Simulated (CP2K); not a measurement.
# PM3 run of BSi2NH7F (SMILES B[SiH2][SiH](N)F)

Aim: the energy difference between two shapes of BSi2NH7F at PM3, from 2 runs. 

The results are computed with CP2K 2026.2.

4 further runs of the same task are left out: 4 set aside as unsound or not needed.

## 1. Starting point

BSi2NH7F has 12 atoms, charge 0, and is taken as a singlet. As SMILES, `B[SiH2][SiH](N)F`. The shape comes from a force field and isn't a relaxed structure. This is one conformer, not always the lowest.

Bond lengths: B1–Si2 1.942 Å, Si2–Si3 2.210 Å, Si3–N4 1.768 Å, Si3–F5 1.711 Å, B1–H6 1.115 Å, B1–H7 1.223 Å, Si2–H8 1.429 Å, Si2–H9 1.471 Å, Si3–H10 1.438 Å, N4–H11 0.981 Å, N4–H12 1.068 Å. Some angles: B1–Si2–Si3 107.8°, Si2–Si3–N4 112.3°, Si2–Si3–F5 109.7°, N4–Si3–F5 106.2°, B1–Si2–H8 111.4°, B1–Si2–H9 108.6°, Si3–Si2–H8 108.6°, Si3–Si2–H9 110.2°, Si2–B1–H6 124.0°, Si2–B1–H7 116.9°.

## 2. The energy at PM3

job.inp

```
&GLOBAL
 PROJECT job
 RUN_TYPE ENERGY
 PRINT_LEVEL MEDIUM
&END GLOBAL

&FORCE_EVAL
 METHOD QUICKSTEP
 &DFT
  CHARGE 0
  MULTIPLICITY 1
  # Quickstep
  &QS
   METHOD PM3
   EPS_DEFAULT 1.0E-10
   &SE
    &COULOMB
     CUTOFF [angstrom] 50
     RC_RANGE [angstrom] 0
    &END COULOMB
    &EXCHANGE
     CUTOFF [angstrom] 50
     RC_RANGE [angstrom] 0
    &END EXCHANGE
   &END SE
  &END QS
  # cluster boundary conditions
  &POISSON
   PERIODIC NONE
   POISSON_SOLVER ANALYTIC
  &END POISSON
  &SCF
   SCF_GUESS ATOMIC
   EPS_SCF 1.0E-06
   MAX_SCF 100
   &DIAGONALIZATION
    ALGORITHM STANDARD
   &END DIAGONALIZATION
   &MIXING
    METHOD DIRECT_P_MIXING
    ALPHA 0.4
   &END MIXING
  &END SCF
  &PRINT
   &MOMENTS
    PERIODIC F
    REFERENCE COM
    MAX_MOMENT 1
   &END MOMENTS
   &MO ON
    ENERGIES T
    OCCUPATION_NUMBERS T
    NDIGITS 6
    &EACH
     QS_SCF 0
    &END EACH
    ADD_LAST NUMERIC
   &END MO
   &HIRSHFELD OFF
   &END HIRSHFELD
  &END PRINT
 &END DFT
 # atoms, cell and kinds
 &SUBSYS
  &CELL
   ABC [angstrom] 20.3 20.9 20.5
   PERIODIC NONE
  &END CELL
  &COORD
   B     -0.971100     1.165600     1.437100
   Si    -0.825100     0.950300    -0.487500
   Si     0.832000    -0.457600    -0.884600
   N      0.590100    -2.018200    -0.090600
   F      2.291300     0.176300    -0.254800
   H     -0.298600     0.666200     2.173000
   H     -1.835600     1.928600     1.843600
   H     -2.025500     0.409900    -1.043900
   H     -0.531000     2.261600    -1.086400
   H      1.018800    -0.655700    -2.296200
   H      1.336100    -2.639600    -0.233900
   H      0.495700    -1.842600     0.958200
  &END COORD
  &TOPOLOGY
   &CENTER_COORDINATES
   &END CENTER_COORDINATES
  &END TOPOLOGY
 &END SUBSYS
&END FORCE_EVAL
```

Started as:

```
OMP_NUM_THREADS=1 cp2k.psmp -i job.inp -o job.out
```

What it wrote:

```text
CP2K| version string:                                       CP2K version 2026.2
[...]
 GLOBAL| Method name                                                        CP2K
[...]
 GLOBAL| Run type                                                         ENERGY
[...]
                             - Atoms:                                         12
[...]
                             - Spherical basis functions:                     27
[...]
 Number of electrons:                                                         30
[...]
     1 P_Mix/Diag. 0.40E+00    0.0     0.88008079       -28.0867874624 -2.81E+01
[...]
    19 DIIS/Diag.  0.40E-06    0.0     0.00000070       -33.5799575541 -7.85E-12
  *** SCF run converged in    19 steps ***
  Core-core repulsion energy [eV]:                           1742.39811310378877
  Core Hamiltonian energy [eV]:                             -1466.84197710102967
  Two-electron integral energy [eV]:                        -2378.62650178829881
  Electronic energy [eV]:                                   -2656.15522799517930
  Total energy [eV]:                                         -913.75711489139030
  Atomic reference energy [eV]:                               911.15021666677831
  Heat of formation [kcal/mol]:                               -60.11650596457714
[...]
 SE_DIPOLE| Moment [Debye]          0.82669868       0.12747001      -0.23468112
 SE_DIPOLE| Derivative [a.u.]       0.00000000       0.00000000       0.00000000
 ENERGY| Total FORCE_EVAL ( QS ) energy [hartree]            -33.579957554096616
[...]
```

It took 0.44 s on 1 thread of Arm Neoverse N1, shared host; peak memory 0.13 GiB.

## 3. The distorted shape, same level

run.inp

```
&GLOBAL
 PROJECT run
 RUN_TYPE ENERGY
 PRINT_LEVEL MEDIUM
&END GLOBAL
&FORCE_EVAL
 METHOD Quickstep
 &DFT
  CHARGE 0
  MULTIPLICITY 1
  &QS
   METHOD PM3
   EPS_DEFAULT 1.0E-10
   &SE
    &COULOMB
     CUTOFF [angstrom] 50
     RC_RANGE [angstrom] 0
    &END COULOMB
    &EXCHANGE
     CUTOFF [angstrom] 50
     RC_RANGE [angstrom] 0
    &END EXCHANGE
   &END SE
  &END QS
  &POISSON
   PERIODIC NONE
   POISSON_SOLVER ANALYTIC
  &END POISSON
  &SCF
   SCF_GUESS ATOMIC
   EPS_SCF 1.0E-06
   MAX_SCF 100
   &DIAGONALIZATION
    ALGORITHM STANDARD
   &END DIAGONALIZATION
   &MIXING
    METHOD DIRECT_P_MIXING
    ALPHA 0.4
   &END MIXING
  &END SCF
  &PRINT
   &MOMENTS
    PERIODIC F
    REFERENCE COM
    MAX_MOMENT 1
   &END MOMENTS
   &MO ON
    ENERGIES T
    OCCUPATION_NUMBERS T
    NDIGITS 6
    &EACH
     QS_SCF 0
    &END EACH
    ADD_LAST NUMERIC
   &END MO
   &HIRSHFELD OFF
   &END HIRSHFELD
  &END PRINT
 &END DFT
 &SUBSYS
  &CELL
   ABC [angstrom] 20.2 21 20.5
   PERIODIC NONE
  &END CELL
  &COORD
   B     -0.928736     1.101322     1.374287
   Si    -0.806073     0.947683    -0.519146
   Si     0.875644    -0.434556    -0.870052
   N      0.681077    -2.028690    -0.049130
   F      2.224058     0.113049    -0.248452
   H     -0.322814     0.626849     2.142815
   H     -1.833246     1.925746     1.939255
   H     -1.996181     0.487977    -0.979525
   H     -0.530571     2.280225    -1.117290
   H      0.975496    -0.626598    -2.342105
   H      1.366035    -2.712166    -0.261983
   H      0.514306    -1.808710     0.843350
  &END COORD
  &TOPOLOGY
   &CENTER_COORDINATES
   &END CENTER_COORDINATES
  &END TOPOLOGY
 &END SUBSYS
&END FORCE_EVAL
```

Started as:

```
OMP_NUM_THREADS=1 cp2k.psmp -i run.inp > run.out 2>&1
```

What it wrote:

```text
CP2K| version string:                                       CP2K version 2026.2
[...]
 GLOBAL| Method name                                                        CP2K
[...]
 GLOBAL| Run type                                                         ENERGY
[...]
                             - Atoms:                                         12
[...]
                             - Spherical basis functions:                     27
[...]
 Number of electrons:                                                         30
[...]
     1 P_Mix/Diag. 0.40E+00    0.0     0.85806174       -27.9962379629 -2.80E+01
[...]
    21 DIIS/Diag.  0.27E-06    0.0     0.00000029       -33.5671414705 -1.49E-12
  *** SCF run converged in    21 steps ***
  Core-core repulsion energy [eV]:                           1764.25755515992228
  Core Hamiltonian energy [eV]:                             -1466.50033438002833
  Two-electron integral energy [eV]:                        -2422.33118459948810
  Electronic energy [eV]:                                   -2677.66592667977238
  Total energy [eV]:                                         -913.40837151984999
  Atomic reference energy [eV]:                               911.15021666677831
  Heat of formation [kcal/mol]:                               -52.07429212693066
[...]
 SE_DIPOLE| Moment [Debye]          0.28239801       0.03723162      -0.15217460
 SE_DIPOLE| Derivative [a.u.]       0.00000000       0.00000000       0.00000000
 ENERGY| Total FORCE_EVAL ( QS ) energy [hartree]            -33.567141470453876
[...]
```

It took 0.44 s on 1 thread of Arm Neoverse N1, shared host; peak memory 0.13 GiB.

## 4. Results

At PM3:

| quantity | value |
| --- | --- |
| first shape: total energy | -33.57996 Eh |
| first shape: dipole moment | 0.87 D |
| first shape: HOMO energy | -9.31 eV |
| first shape: heat of formation | -60.1 kcal/mol |
| distorted shape: total energy | -33.56714 Eh |
| distorted shape: dipole moment | 0.32 D |
| distorted shape: HOMO energy | -9.06 eV |
| distorted shape: heat of formation | -52.1 kcal/mol |
| energy change with the atoms displaced | 0.349 eV |

What this shows: With the atoms displaced the energy rises by 0.35 eV (33.6 kJ/mol). The first shape isn't relaxed at this level, so the change isn't measured from a minimum.
